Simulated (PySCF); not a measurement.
**IO₂⁻: relaxation and vibrations of the singlet**

Aim: relax IO₂⁻ as a singlet from a hand-made bent geometry, check by its vibrations whether the end is a minimum, and collect its spectrum and constants.

Method: PBE0, basis I x2c-TZVPall, O x2c-TZVPall, spin-free X2C, no spin–orbit coupling, density fitting; program: PySCF 2.14.0.

## Step 1: The starting structure

3 atoms, charge -1, spin multiplicity 1.

Bond lengths: I1–O2 1.860 Å, I1–O3 1.860 Å. Angles: O2–I1–O3 110.0°.

```xyz
3
charge -1 multiplicity 1
I     0.0000    0.0000   -0.2148
O     1.5236    0.0000    0.8521
O    -1.5236    0.0000    0.8521
```

## Step 2: Relaxing the singlet from the bent start

One driver script runs all steps and calls PySCF; scf.py shows how it sets up the SCF of each step. The optimiser is the driver's own. Before each start the driver seeks the lowest SCF state from one or more starting densities and follows internal instabilities, so scf.py alone need not reach the same state.

The program finds C2v symmetry in the start, which this walk keeps. The walk stops when the largest gradient is under 0.0003 Eh/bohr and the energy has settled too.

scf.py

```python
from pyscf import gto, scf, dft
mol = gto.M(atom='''
I      0.000000     0.000000    -0.214797
O      1.523600    -0.000000     0.852103
O     -1.523600     0.000000     0.852103''',
    basis={'I': 'x2c-TZVPall', 'O': 'x2c-TZVPall'},
    nucmod='G',
    charge=-1, spin=0)
mf = dft.RKS(mol, xc='PBE0')
mf.grids.atom_grid = (50, 194)
aux = {'I': 'AutoAux', 'O': 'AutoAux'}  # AutoAux: made from the orbital basis
mf = mf.density_fit(auxbasis=aux).sfx2c1e()
mf.kernel()
```

Energy and gradient, step by step:

| step | energy (Eh) | change (kJ/mol) | largest symmetric gradient (Eh/bohr) |
| --- | --- | --- | --- |
| 0 | -7265.631908 | 0.00 | 0.00195 |
| 1 | -7265.631935 | -0.07 | 0.00059 |
| 2 | -7265.631935 | -0.07 | 0.00005 |

The walk took 7.9 s on 4 threads, shared host.

After 2 steps and 0.1 kJ/mol it ends at C2v: I–O 1.859 Å (×2); O–I–O 108.7°.

## Step 3: Is it a minimum? Harmonic modes

The point is checked on the finer grid, and tightened if its gradient asks for it. The Hessian and the dipole derivatives come from central differences of analytic gradients, with steps of 0.01 bohr.

Edit scf.py of step 2 so:

```diff
@@ -3,3 +3,3 @@
-I      0.000000     0.000000    -0.214797
-O      1.523600    -0.000000     0.852103
-O     -1.523600     0.000000     0.852103''',
+I     -0.000000     0.000000    -0.216490
+O      1.512651    -0.000000     0.864707
+O     -1.512651     0.000000     0.864707''',
@@ -10 +10 @@
-mf.grids.atom_grid = (50, 194)
+mf.grids.atom_grid = (75, 302)
```

This SCF starts from the last density.

Log of the central SCF (cycles and frontier levels):

```text
init E= -7265.62086438657
  HOMO = 0.0010269851794702  LUMO = 0.179992326587673  gap/eV = 4.86989
cycle= 1 E= -7265.62086438646  delta_E= 1.14e-10  |g|= 2.74e-05  |ddm|= 2.7e-05
  HOMO = 0.00103037705724496  LUMO = 0.179993197732376  gap/eV = 4.86983
cycle= 2 E= -7265.62086438593  delta_E= 5.27e-10  |g|= 5.94e-05  |ddm|= 5.66e-05
  HOMO = 0.00102825743079427  LUMO = 0.179992625512301  gap/eV = 4.86987
cycle= 3 E= -7265.62086438658  delta_E= -6.52e-10  |g|= 8.17e-06  |ddm|= 4.21e-05
  HOMO = 0.00102811041734163  LUMO = 0.179992587575953  gap/eV = 4.86987
cycle= 4 E= -7265.62086438658  delta_E= 3.64e-12  |g|= 2.63e-06  |ddm|= 6.7e-06
  HOMO = 0.00102823652014833  LUMO = 0.179992627562478  gap/eV = 4.86987
Extra cycle  E= -7265.62086438659  delta_E= -1.09e-11  |g|= 6.85e-06  |ddm|= 6.55e-06
converged SCF energy = -7265.62086438659
```

The whole step took 31 s.

Geometry: C2v; I–O 1.859 Å (×2); O–I–O 108.9°.

Modes, for the most abundant isotopes:

| symmetry | ω (cm⁻¹) | IR (km/mol) | μ (u) | type |
| --- | --- | --- | --- | --- |
| a1 | 250 | 19.5 | 17.72 | bend |
| a1 | 722 | 29.7 | 17.36 | stretch |
| b2 | 733 | 142 | 18.28 | stretch |

All wavenumbers are real: a minimum.

Properties at this point:

```
Dipole moment about the centre of mass                          : 4.78 D
Highest occupied level                                          : 0.03 eV
Lowest empty level                                              : 4.90 eV
Rotational constants                                            : 0.5644, 0.2303, 0.1636 cm⁻¹
Zero-point energy                                               : 10.2 kJ/mol
Principal polarisabilities                                      : 27.7, 38.0, 51.7 bohr³
Principal traceless quadrupole moments about the centre of mass : -11.34, 3.40, 7.93 D Å
Entropy at 298.15 K and 1 bar                                   : 275.6 J/(mol K)
Heat capacity Cp at 298.15 K                                    : 47.1 J/(mol K)
Enthalpy at 298.15 K above 0 K                                  : 11.73 kJ/mol
Rotational symmetry number                                      : 2
```

Populations by atom (charges in e):

```csv
atom,Mulliken,Löwdin,polar tensor,Mayer order to I1
I1,0.54,0.66,0.51,–
"O2,3",-0.77,-0.83,-0.76,1.41
```

Outer orbital energies (eV). occupied: -12.33, -5.16, -5.02, -4.66, -2.12, -1.91, -1.83, 0.03; empty: 4.90, 4.96, 11.76, 11.80.

Mulliken populations on I1: s 9.88, p 22.03, d 20.45, f 0.10.

## Step 4: Summary of results

```
                            quantity                           value
                             minimum                    singlet, C2v
                            geometry  I–O 1.859 Å (×2); O–I–O 108.9°
                  wavenumbers (cm⁻¹)    250 (a1), 722 (a1), 733 (b2)
      dipole moment (centre of mass)                          4.78 D
highest occupied, lowest empty level                   0.03, 4.90 eV
           polar-tensor charge of I1                         +0.51 e
                   zero-point energy                     10.2 kJ/mol
                 entropy at 298.15 K                 275.6 J/(mol K)
```

**Reading.** The molecule stays C2v, as typed, and the end point is a minimum. In the infrared the band at 733 cm⁻¹ (b2, stretch) leads. Only this shape and spin were tried, so other structures or states may lie lower. The highest occupied level lies above zero: either self-interaction error lifts it or the extra electron is not bound, and the basis holds it in place. An anion needs diffuse functions, and this basis has none. Spin–orbit coupling is left out.

The search up to here took 40 s.
